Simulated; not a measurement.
# RbSe: the cost of one run

Computed with an electronic-structure code through its Python package. Level of theory: CCSD(T)/def2-SVP.

## Step 1: The structure

Bond lengths: Rb1–Se2 3.175 Å.

No structure file is read: the coordinates are typed or built in the script.

## Step 2: The code

File scan_rbse.py:

```python
# -*- coding: utf-8 -*-
"""Potential curve of RbSe along one bond."""

import warnings

import dft as az
from ase.data import atomic_masses, atomic_numbers
import numpy as np

SETTINGS = {
    "basis_set": "def2-SVP",
    "level": "ccsd_t",
}

warnings.simplefilter("ignore", az.DeckWarning)

system = (
    az.Crystal.molecule()
    .atom("Rb", (0.0, 0.0, 0.0))
    .atom("Se", (0.0, 0.0, 3.175))
)

symbols = [site.symbol for site in system.cartesian_sites]
start = np.array([site.position_ang for site in system.cartesian_sites])
axis = (start[1] - start[0]) / np.linalg.norm(start[1] - start[0])
moving = [1]
lengths, energies = [2.794, 2.921, 3.048, 3.175, 3.302, 3.429, 3.556, 3.746], []
for length in lengths:
    xyz = start.copy()
    xyz[moving] += (length - np.linalg.norm(start[1] - start[0])) * axis
    point = az.Crystal.molecule()
    for symbol, place in zip(symbols, xyz):
        point = point.atom(symbol, place.tolist())
    setup = (
        point.calculation()
        .basis(gaussian=SETTINGS["basis_set"])
        .correlation(SETTINGS["level"])
        .spin("collinear", total=1)
    )
    data = setup.run().report
    energies.append(data["free_energy_ev"])
    print(f"r = {length:6.3f} A  E = {energies[-1]:.5f} eV  <S^2> = {abs(data['mean_field']['state']['spin_squared']):.3f}")

# quartic fit about the minimum
fit = np.polynomial.Polynomial.fit(lengths, np.array(energies) - min(energies), 4).convert()
roots = [r.real for r in fit.deriv().roots() if abs(r.imag) < 1e-9 and fit.deriv(2)(r.real) > 0]
r_e = min(roots, key=lambda r: abs(r - lengths[int(np.argmin(energies))]))
print(f"minimum of the fit at {r_e:.4f} A, force constant {fit.deriv(2)(r_e):.2f} eV/A^2")
m1, m2 = (atomic_masses[atomic_numbers[s]] for s in symbols)
mu = m1 * m2 / (m1 + m2)
print(f"harmonic wavenumber {521.4709 * np.sqrt(fit.deriv(2)(r_e) / mu):.0f} 1/cm, rotational constant {16.857629 / (mu * r_e ** 2):.4f} 1/cm")
```

## Step 3: The calls as engine input

The package turns the script's settings into the engine's input (first run):

```yaml
crystal:
  periodic: [false, false, false]
  atoms:
    - { symbol: Rb, position_ang: [0.0, 0.0, 0.0] }
    - { symbol: Se, position_ang: [0.0, 0.0, 2.794] }
basis:
  gaussian:
    orbitals: def2-SVP
magnetization:
  spin_polarized: true
  initial_magnetization: 1.0
correlation:
  method: ccsd_t
```

## Step 4: Launch

On the command line:

```
$ python scan_rbse.py
```

Q: Estimate wall time and peak memory on 1 thread of Arm Neoverse V2, shared host.

About 2.7 min, with a peak of 0.29 GiB.
